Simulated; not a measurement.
# Monolayer ReS2 (1H type, a generated structure): relaxation and tunnelling images

The task: relax monolayer ReS2 (1H type, a generated structure) and compute the vacuum tail of its states by energy, as an STM tip samples it.

Computed with an electronic-structure code (DFT PBE+D3(BJ), scalar-relativistic, plane waves, PAW, unless a step's input says otherwise).

## Step 1: The system as given

It takes space group P-6m2 (No. 187, hexagonal). Conventional cell: a = 3.304 Å, b = 3.304 Å, c = 20.102 Å, α = 90.00°, β = 90.00°, γ = 120.00°. Re (site symmetry -6m2) is surrounded by 6 S at 2.46 Å. S (site symmetry 3m) has 3 Re at 2.46 Å as nearest neighbours.

Coordinates:

```cif
data_structure
_symmetry_space_group_name_H-M 'P-6m2'
_symmetry_Int_Tables_number 187
_cell_length_a 3.3037
_cell_length_b 3.3037
_cell_length_c 20.1016
_cell_angle_alpha 90.000
_cell_angle_beta 90.000
_cell_angle_gamma 120.000
_cell_volume 190.00
loop_
_atom_site_label
_atom_site_type_symbol
_atom_site_symmetry_multiplicity
_atom_site_Wyckoff_symbol
_atom_site_fract_x
_atom_site_fract_y
_atom_site_fract_z
_atom_site_occupancy
Re1 Re 1 b 0.00000 0.00000 0.50000 1
S1 S 2 h 0.33333 0.66667 0.57715 1
```

Free-standing sheet.

## Step 2: Relaxing the sheet and its cell in the plane

Contents of input.yaml:

```yaml
crystal:
  lattice:
    - [3.30367256, 0.0, 0.0]
    - [-1.65183628, 2.86106436, 0.0]
    - [0.0, 0.0, 20.1015595913]
  atoms:
    - { symbol: Re, position: [0.0, 0.0, 0.5], spin: 1.0 }
    - { symbol: S, position: [0.33333333, 0.66666667, 0.5771472377] }
    - { symbol: S, position: [0.33333333, 0.66666667, 0.4228527623] }
basis:
  ecutwfc: 420.0
  fft_grid_basis: typed
kpoints:
  mp_grid: { grid: [12, 12, 1] }
hamiltonian:
  xc: pbe
  dispersion: d3bj
scf:
  occupations: { method: gaussian, width: 0.05 }
output:
  forces: true
  eigenvalues: true
  populations: true
  stress: true
efield:
  axis: 3
  dipole_correction: true
  ramp_width: 0.04
magnetization:
  spin_polarized: true
relax:
  adjacent_minimum: "off"
  f_tol: 0.02
  max_steps: 60
  cell: { fix: [c, alpha, beta], stress_tol: 0.05 }
```

On the command line:

```
$ dft run input.yaml --threads 1 --pin off --max-ram 2211MiB --backend cpu --events-out ev --progress --plain --runs-dir out
```

Standard output:

```text
Warning: RAYON_NUM_THREADS=1 ignored (pool sized by the plan → 1); use --threads N
Engine: dft, x86_64-unknown-linux-gnu
Pseudopotentials: kind: paw
Pseudopotential: Re, paw, valence charge 15, recommended cutoff 420 eV (normal), Re.paw
Pseudopotential: S, paw, valence charge 6, recommended cutoff 420 eV (normal), S.paw
Functional definition: PBE
  parameter kappa = 0.804
  parameter beta = 0.06672455060314922
  exchange = pbe_x(kappa = kappa, mu = beta*pi^2/3)
  correlation = pbe_c(beta = beta)
Crystal: 3 atoms, lattice volume = 190.000 Å³
Basis set: ecut = 420 eV, 3775 PW (Γ), exchange–correlation on 48×48×270 points (8 copies of the dense FFT grid, shifted against one another)
Bands: 18, of which v1, the nominal top of the filled ones, is band 14 counted from 1 (13 counted from 0)
Symmetry: 6 space group operations
k-points: 19 of 144 (time reversal used)
Non-local potential: Re, projectors of the file, l = 0: 3, l = 1: 2, l = 2: 2, l = 3: 1
Non-local potential: S, projectors of the file, l = 0: 2, l = 1: 2, l = 2: 2
PAW form: soft (Blöchl's): semilocal exchange-correlation on the pseudo side does not see the compensation charge
PAW one-centre angular grid: Re, 590 points (default); XC on 64 Gauss nodes
PAW one-centre angular grid: S, 110 points (default); XC on 64 Gauss nodes
Initial density: superposition of atomic densities (neutral atoms: chi_scale 0, normalization atom)
Starting moments: Σ|m| = 1 μB on 1 of 3 sites
Initial wavefunctions: pseudopotential atomic-orbital guess
Functional: x = pbe(κ = 0.804, μ = 0.2195149727645171), c = pbe(β = 0.06672455060314922)
SCF iter   1: F=—  HF=-12673.909303 eV  |F-HF|=—  |Δ(HF+E_count)|=         —  Δρ=1.34e-2 (↑1.34e-2 ↓1.15e-2)  dr2=9.72e-1  dr2_m=2.37e-2  M=0.805 μB ∫|m|=0.836 μB  β_m=1.00  ethr=3.10e-3  p=0.000 e·Å  D=7.50e-14 V/Å  ΔV_dip=-0.00 eV  dr2_dipole=1.72e-7  V_vac-E_F(+/−)=4.82/4.82 eV  ⟨swp⟩=9.9  Hψ=4632  notcnv=0
Mixer restart at iter 1: flushing history
efield: sawtooth ramp at fractional position 0.9800 (placed from the atoms, in the widest stretch of the axis that holds none; the zero of the levels goes with the place), width 0.0400; the density the first Hamiltonian is built on has a dipole p = 0.000 e·Å; the dipole correction subtracts the counter field D = 7.50e-14 V/Å, which shifts the + side's vacuum level by -0.00 eV against the − side's; the planar-averaged density in the ramp window peaks in size at 4.5e-7 e/Å³
preconditioner: auto → none  [insulator: Δε(μ)=0.057 eV  Ē_g=8.565 eV  σ=0.050 eV  W_gap=0.50  n_scr=12 (ndim 8)  ℏωp=11.7 eV  f_vac=0.660  D(μ)=2.16/eV (n_scr^D=8)  ε∞_Penn≈2.9]
SCF iter   2: F=—  HF=-12673.636019 eV  |F-HF|=—  |Δ(HF+E_count)|=   2.73e-1  Δρ=7.03e-3 (↑7.03e-3 ↓6.87e-3)  dr2=2.21e-1  dr2_m=6.23e-4  M=0.800 μB ∫|m|=0.831 μB  β_m=1.00  ethr=3.10e-3  p=0.000 e·Å  D=1.72e-4 V/Å  ΔV_dip=-0.00 eV  dr2_dipole=1.77e-6  V_vac-E_F(+/−)=4.54/4.54 eV  ⟨swp⟩=2.7  Hψ=1453  notcnv=0  defer=15  κ⁻¹=1.0e0(r=1)
preconditioner: auto → LDOS  [metal: Δε(μ)=0.031 eV  Ē_g=8.438 eV  σ=0.050 eV  W_gap=0.34  n_scr=12 (ndim 8)  ℏωp=11.7 eV  f_vac=0.664  D(μ)=3.41/eV (n_scr^D=10)]
spin=Collinear: LDOS preconditioning applied to the charge; magnetization (m = ρ↑ − ρ↓) channel mixes plain (no charge-response kernel on spin).
SCF iter   3: F=—  HF=-12673.641120 eV  |F-HF|=—  |Δ(HF+E_count)|=         —  Δρ=4.74e-3 (↑4.27e-3 ↓4.74e-3)  dr2=8.20e-2  dr2_m=3.64e-3  M=0.723 μB ∫|m|=0.744 μB  β_m=1.00  ethr=8.20e-4  p=0.000 e·Å  D=1.71e-4 V/Å  ΔV_dip=-0.00 eV  dr2_dipole=1.89e-6  V_vac-E_F(+/−)=4.34/4.34 eV  ⟨swp⟩=2.3  Hψ=925  notcnv=0  defer=15  κ⁻¹=1.0e0(r=1)
SCF iter   4: F=—  HF=-12673.656873 eV  |F-HF|=—  |Δ(HF+E_count)|=   1.58e-2  Δρ=3.06e-3 (↑2.85e-3 ↓3.06e-3)  dr2=3.60e-2  dr2_m=4.71e-4  M=0.702 μB ∫|m|=0.719 μB  β_m=1.00  ethr=3.04e-4  p=0.000 e·Å  D=1.38e-4 V/Å  ΔV_dip=-0.00 eV  dr2_dipole=1.20e-6  V_vac-E_F(+/−)=4.26/4.26 eV  ⟨swp⟩=1.9  Hψ=734  notcnv=0  defer=15  κ⁻¹=2.3e-2(r=2)
SCF iter   5: F=—  HF=-12673.668420 eV  |F-HF|=—  |Δ(HF+E_count)|=   1.15e-2  Δρ=7.43e-4 (↑7.23e-4 ↓7.43e-4)  dr2=1.98e-3  dr2_m=2.74e-4  M=0.680 μB ∫|m|=0.694 μB  β_m=1.00  ethr=1.33e-4  p=0.000 e·Å  D=6.88e-5 V/Å  ΔV_dip=-0.00 eV  dr2_dipole=2.39e-7  V_vac-E_F(+/−)=4.14/4.14 eV  ⟨swp⟩=2.5  Hψ=1109  notcnv=0  defer=15  κ⁻¹=7.0e-4(r=3)
SCF iter   6: F=—  HF=-12673.669765 eV  |F-HF|=—  |Δ(HF+E_count)|=   1.34e-3  Δρ=4.87e-4 (↑4.28e-4 ↓4.87e-4)  dr2=2.70e-4  dr2_m=2.96e-4  M=0.719 μB ∫|m|=0.738 μB  β_m=1.00  ethr=7.32e-6  p=0.000 e·Å  D=4.47e-5 V/Å  ΔV_dip=-0.00 eV  dr2_dipole=8.77e-8  V_vac-E_F(+/−)=4.13/4.13 eV  ⟨swp⟩=2.1  Hψ=1184  notcnv=0  defer=15  κ⁻¹=4.4e-4(r=4)
SCF iter   7: F=—  HF=-12673.670417 eV  |F-HF|=—  |Δ(HF+E_count)|=   6.52e-4  Δρ=1.14e-4 (↑1.05e-4 ↓1.14e-4)  dr2=7.85e-5  dr2_m=2.99e-6  M=0.726 μB ∫|m|=0.748 μB  β_m=1.00  ethr=1.00e-6  p=0.000 e·Å  D=3.26e-5 V/Å  ΔV_dip=-0.00 eV  dr2_dipole=4.15e-8  V_vac-E_F(+/−)=4.14/4.14 eV  ⟨swp⟩=2.1  Hψ=1187  notcnv=0  defer=16  κ⁻¹=5.0e-5(r=5)
SCF iter   8: F=—  HF=-12673.670029 eV  |F-HF|=—  |Δ(HF+E_count)|=   3.88e-4  Δρ=8.45e-5 (↑8.45e-5 ↓8.22e-5)  dr2=2.72e-5  dr2_m=7.31e-7  M=0.724 μB ∫|m|=0.745 μB  β_m=1.00  ethr=2.91e-7  p=0.000 e·Å  D=2.47e-5 V/Å  ΔV_dip=-0.00 eV  dr2_dipole=2.15e-8  V_vac-E_F(+/−)=4.13/4.13 eV  ⟨swp⟩=2.1  Hψ=941  notcnv=0  defer=16  κ⁻¹=2.0e-5(r=6)
SCF iter   9: F=—  HF=-12673.669909 eV  |F-HF|=—  |Δ(HF+E_count)|=   1.20e-4  Δρ=8.38e-5 (↑8.13e-5 ↓8.38e-5)  dr2=8.17e-6  dr2_m=1.00e-5  M=0.723 μB ∫|m|=0.743 μB  β_m=1.00  ethr=1.01e-7  p=0.000 e·Å  D=1.64e-5 V/Å  ΔV_dip=-0.00 eV  dr2_dipole=8.31e-9  V_vac-E_F(+/−)=4.12/4.12 eV  ⟨swp⟩=2.5  Hψ=1051  notcnv=0  defer=16  κ⁻¹=4.6e-6(r=7)
SCF iter  10: F=—  HF=-12673.669946 eV  |F-HF|=—  |Δ(HF+E_count)|=   3.65e-5  Δρ=1.63e-5 (↑1.59e-5 ↓1.63e-5)  dr2=6.20e-7  dr2_m=1.85e-7  M=0.720 μB ∫|m|=0.739 μB  β_m=1.00  ethr=3.03e-8  p=0.000 e·Å  D=6.81e-6 V/Å  ΔV_dip=-0.00 eV  dr2_dipole=8.79e-10  V_vac-E_F(+/−)=4.12/4.12 eV  ⟨swp⟩=2.1  Hψ=1229  notcnv=0  defer=16  κ⁻¹=4.6e-7(r=8)
SCF iter  11: F=—  HF=-12673.669931 eV  |F-HF|=—  |Δ(HF+E_count)|=   1.46e-5  Δρ=1.14e-5 (↑9.68e-6 ↓1.14e-5)  dr2=2.32e-7  dr2_m=1.15e-7  M=0.721 μB ∫|m|=0.740 μB  β_m=1.00  ethr=2.30e-9  p=0.000 e·Å  D=4.97e-6 V/Å  ΔV_dip=-0.00 eV  dr2_dipole=4.26e-10  V_vac-E_F(+/−)=4.12/4.12 eV  ⟨swp⟩=2.0  Hψ=1002  notcnv=0  defer=16  κ⁻¹=1.8e-6(r=8)
SCF iter  12: F=—  HF=-12673.669925 eV  |F-HF|=—  |Δ(HF+E_count)|=   6.12e-6  Δρ=4.38e-6 (↑3.73e-6 ↓4.38e-6)  dr2=3.44e-8  dr2_m=1.77e-8  M=0.721 μB ∫|m|=0.740 μB  β_m=1.00  ethr=8.60e-10  p=0.000 e·Å  D=3.10e-6 V/Å  ΔV_dip=-0.00 eV  dr2_dipole=1.41e-10  V_vac-E_F(+/−)=4.12/4.12 eV  ⟨swp⟩=2.0  Hψ=1205  notcnv=0  defer=16  κ⁻¹=1.2e-6(r=8)
SCF iter  13: F=—  HF=-12673.669925 eV  |F-HF|=—  |Δ(HF+E_count)|=   3.67e-7  Δρ=2.12e-6 (↑2.12e-6 ↓2.11e-6)  dr2=7.36e-9  dr2_m=4.93e-9  M=0.721 μB ∫|m|=0.741 μB  β_m=1.00  ethr=1.27e-10  p=0.000 e·Å  D=1.99e-6 V/Å  ΔV_dip=-0.00 eV  dr2_dipole=5.12e-11  V_vac-E_F(+/−)=4.12/4.12 eV  ⟨swp⟩=2.5  Hψ=1390  notcnv=0  defer=16  κ⁻¹=2.5e-6(r=8)
SCF iter  14: F=—  HF=-12673.669925 eV  |F-HF|=—  |Δ(HF+E_count)|=   1.09e-7  Δρ=1.31e-6 (↑8.78e-7 ↓1.31e-6)  dr2=2.06e-9  dr2_m=1.61e-9  M=0.721 μB ∫|m|=0.741 μB  β_m=1.00  ethr=2.72e-11  p=0.000 e·Å  D=1.10e-6 V/Å  ΔV_dip=-0.00 eV  dr2_dipole=1.51e-11  V_vac-E_F(+/−)=4.12/4.12 eV  ⟨swp⟩=2.7  Hψ=1410  notcnv=0  defer=16  κ⁻¹=7.4e-7(r=8)
SCF iter  15: F=-12673.669925 eV  HF=-12673.669925 eV  |F-HF|=6.45e-9  |Δ(HF+E_count)|=   1.50e-8  Δρ=4.25e-7 (↑3.89e-7 ↓4.25e-7)  dr2=3.08e-10  dr2_m=1.93e-10  M=0.721 μB ∫|m|=0.741 μB  ethr=7.63e-12  p=0.000 e·Å  D=4.77e-7 V/Å  ΔV_dip=-0.00 eV  dr2_dipole=2.36e-12  V_vac-E_F(+/−)=4.12/4.12 eV  ⟨swp⟩=5.1  Hψ=2739  notcnv=0
SCF 1 converged in 15 iterations: F = -12673.669925 eV  dr2 = 3.08e-10
relax step   1: F+E_penalty+E_count = -12673.66992508 eV  Δ(F+E_penalty+E_count) = +0.000e0 eV  max|allowed force component| = 1.324e0 eV/Å  Δτ_max = 0.0000 Å  P = -3.120 GPa  Ω = 190.000 Å³  fix = [c, alpha, beta]  reactions: c -3.468 GPa  (15 SCF iters, dr2 threshold 1.00e-7 eV, accepted)
[... 25 lines left out ...]
relax step   2: F+E_penalty+E_count = -12673.81446703 eV  Δ(F+E_penalty+E_count) = -1.445e-1 eV  max|allowed force component| = 4.481e-1 eV/Å  Δτ_max = 0.0909 Å  P = +1.256 GPa  Ω = 181.738 Å³  energy of the carried Pulay correction = +6.697e-4 eV  fix = [c, alpha, beta]  reactions: c +1.148 GPa  (16 SCF iters, dr2 threshold 3.00e-7 eV, accepted)
[... 16 lines left out ...]
relax step   3: F+E_penalty+E_count = -12673.83256104 eV  Δ(F+E_penalty+E_count) = -1.809e-2 eV  max|allowed force component| = 9.265e-2 eV/Å  Δτ_max = 0.0154 Å  P = -0.135 GPa  Ω = 185.231 Å³  energy of the carried Pulay correction = +3.829e-4 eV  fix = [c, alpha, beta]  reactions: c -0.242 GPa  (10 SCF iters, dr2 threshold 3.00e-7 eV, accepted)
[... 20 lines left out ...]
relax step   4: F+E_penalty+E_count = -12673.83319401 eV  Δ(F+E_penalty+E_count) = -6.330e-4 eV  max|allowed force component| = 6.995e-3 eV/Å  Δτ_max = 0.0090 Å  P = -0.010 GPa  Ω = 185.823 Å³  energy of the carried Pulay correction = +3.349e-4 eV  fix = [c, alpha, beta]  reactions: c -0.023 GPa  (14 SCF iters, dr2 threshold 3.00e-7 eV, accepted)
[... 17 lines left out ...]
relax step   5: F+E_penalty+E_count = -12673.83285807 eV  Δ(F+E_penalty+E_count) = +3.359e-4 eV  max|allowed force component| = 6.890e-3 eV/Å  Δτ_max = 0.0000 Å  P = -0.009 GPa  Ω = 185.823 Å³  fix = [c, alpha, beta]  reactions: c -0.022 GPa  stress off target by 2.91e-3 GPa on what of the cell is left free  SCF on the basis re-selected at this cell (its energy is not comparable with the rows above)  (11 SCF iters)
basis re-selected at this cell: Δ(F+E_penalty+E_count) = +3.359e-4 eV, ΔP = +0.001 GPa vs the last step (what re-selecting the basis moved, of the pressure what is left beyond the Pulay correction that the steps carried, after the strain that the cell walked since its last selection, with what the two solves' SCF thresholds leave and, on support functions, any second-order correction that the steps lacked; it is no measure of the basis error at this ecutwfc). This SCF's stress stands 2.91e-3 GPa from its target on what of the cell is left free (relax.cell.stress_tol is 5.00e-2 GPa) and its largest allowed force component is 6.89e-3 eV/Å (relax.f_tol is 2.00e-2 eV/Å): within both
SCF converged after 11 iterations
Stability not checked: this state was not tested for a lower state beside it, because the mixer in use, unlike msr1, does not test its closes by its own steps (another_mixer; see scf.mixing.algorithm and scf.lower_state_search)
Magnetization: 0.4396 μB (13.7198 up, 13.2802 down)
Absolute magnetization: 0.4632 μB (∫|ρ↑−ρ↓|, with the PAW one-centre terms)
Spin contamination: 0.0019 ħ² per cell (⟨S²⟩ above its minimum at these occupations)
Per-site moments (μB) at R_I (Å): [(0.2983236905490328, 0.9855257766078312), (0.01376297279721546, 0.9855257882626066), (0.01376296581350529, 0.9855257766078312)]
Free energy (F): -12673.832858 eV
Harris-Foulkes:  -12673.832858 eV  (|F-HF|=1.82e-12)
Internal energy: -12673.830441 eV  (E = F + TS)
E sigma→0 (E₀):  -12673.831649 eV
Entropy (-TS):   -0.002417 eV (-0.806 meV/atom)
Fermi energy:    0.802404 eV
Dipole field:    D = 0.000000 V/Å  (p = 0.000000 e·Å, saw-weighted, corrected)
Work function:   Φ+ = 4.0053 eV   Φ− = 4.0053 eV
Levels:          The Fermi level and band energies are counted from a zero that moves with the ramp; work functions are not
--- Per-component energies (eV) ---
  E_band       = -532.546784
  E_kinetic    = 755.116736
  E_local      = -17061.574953  (includes V_loc(G=0)·N_el)
  E_nonlocal   = 107.342564
  E_hartree    = 8148.989644
  E_xc         = -597.351395
  E_vxc        = -477.956306  (∫ρ·V_xc dr)
  E_paw        = -9859.969486  (= ΣΔE_a)
  E_vpaw       = -153.453789  (= ΣTr[D̂ρ^β])
  E_aug_tail   = -0.000075  (compensation charges beyond the density's cutoff)
  E_efield     = 0.000000  (sawtooth field / dipole correction)
  E_vefield    = 0.000000  (∫n·V_field dr)
  E_ewald      = 5834.461258
  E_disp       = -0.844734  (pairwise vdW)
  E_smearing   = -0.002417  (= −TS)
  E_closure    = -0.000000  (closes the sum)
  Σ components = -12673.832858   (vs F -12673.832858, Δ=0.00e0)
--- Forces (eV/Å), atoms counted from 1 ---
  atom   1  Re    -0.00000000    -0.00000000     0.00000049
  atom   2  S      0.00000000    -0.00000000    -0.00688996
  atom   3  S      0.00000000    -0.00000000     0.00688946
  max |Σ_I F_I| component: 7.14e-9 eV/Å
--- Stress (GPa, compression-positive) ---
       -0.002909       0.000000       0.000000
        0.000000      -0.002909      -0.000000
       -0.000000      -0.000000      -0.021813
  P = ⅓ Tr σ = -0.0092 GPa (-0.092 kbar)
--- Band table (eV; the first three rows and the last of 38) ---
  k-point 0 ↑: bands = ["-80.6576", "-42.5809", "-42.5781", "-42.5781", "-15.8093", "-13.8925", "-7.1936", "-4.6588", "-4.6588", "-3.3904", "-3.3904", "-2.5505", "-0.9875", "1.3607", "1.3607", "1.8145", "1.8145", "3.7371"]
  k-point 1 ↑: bands = ["-80.6571", "-42.5906", "-42.5811", "-42.5788", "-15.7072", "-13.8602", "-7.0804", "-4.8827", "-4.5541", "-3.7376", "-3.5375", "-2.3159", "-1.0998", "1.2436", "1.5541", "1.5931", "1.6875", "4.1316"]
  k-point 2 ↑: bands = ["-80.6557", "-42.6244", "-42.5892", "-42.5731", "-15.4169", "-13.7689", "-6.7855", "-5.3979", "-4.3245", "-4.2573", "-3.8891", "-2.1586", "-1.4775", "1.2155", "1.2697", "1.3797", "2.0204", "4.7441"]
  k-point 18 ↓: bands = ["-80.4656", "-42.4282", "-42.4197", "-42.3978", "-13.6711", "-13.1813", "-6.7506", "-6.4179", "-5.4632", "-4.9686", "-4.1097", "-3.0538", "-1.3407", "-0.2301", "2.3991", "2.5134", "3.6878", "5.6738"]
--- Relaxed structure (4 steps of the walk, 4 accepted, 1 SCFs on fresh bases) ---
  F+E_penalty+E_count = -12673.83285807 eV   max|allowed force component| = 6.890e-3 eV/Å   (the final SCF, on the basis selected at the relaxed cell)
  cell:  # Å, volume = 185.8234 Å³
    - [3.2671568588269695, 0.0, -2.1342479924481246e-128]
    - [-1.6335784294134847, 2.829440837892724, -4.399811243989245e-128]
    - [-1.2986067003987013e-127, -3.8410154625181824e-127, 20.1015595913]
  atoms:
    - { symbol: Re, position: [3.7007434429898756e-17, 3.289549685743081e-17, 0.4999999992365881] }
    - { symbol: S, position: [0.33333333333333337, 0.6666666666666667, 0.5729431250950684] }
    - { symbol: S, position: [0.33333333333333337, 0.6666666666666667, 0.42705687566834327] }
--- Löwdin populations: 3 sites ---
  site symbol       q [e]    m [muB]
     0     Re     14.5344     0.3911
     1      S      6.1019     0.0218
     2      S      6.1019     0.0218
  spilling = 0.009696 (of n_electrons = 27.000000)
```

Run time: 57 s. Hardware: 1 thread of Intel Xeon 6975P-C (Granite Rapids), shared host; peak memory 0.51 GiB.

The steps of the relaxation:

```
step  E - E(step 1) (eV/cell)  largest force component (eV/Å)
   1                   0.0000                          1.3241
   2                  -0.1445                          0.4481
   3                  -0.1626                          0.0926
   4                  -0.1633                          0.0070
   5                  -0.1629                          0.0069
```

Step 1 is the start. Step 5 repeats the geometry before it on a plane-wave basis chosen anew for that cell, so its energy need not be comparable with the rows above.

|  | before | after | change |
| --- | --- | --- | --- |
| a (Å) | 3.304 | 3.267 | -1.1 % |
| b (Å) | 3.304 | 3.267 | -1.1 % |
| γ (°) | 120.00 | 120.00 | -0.0 % |
| thickness between outer atoms (Å) | 3.102 | 2.933 | -5.4 % |

A dipole layer in the vacuum cancels the field that periodic copies would set up if the slab's two faces differ.

From the log: work function 4.01 eV.

## Step 3: The cell for the images

Clean surface before relaxation. Its planes from the bottom up:

| plane | atoms per cell | height over the lowest (Å) |
| --- | --- | --- |
| 1 | S | 0.00 |
| 2 | Re | 1.47 |
| 3 | S | 2.93 |

(Continued in part 2 of 3.)
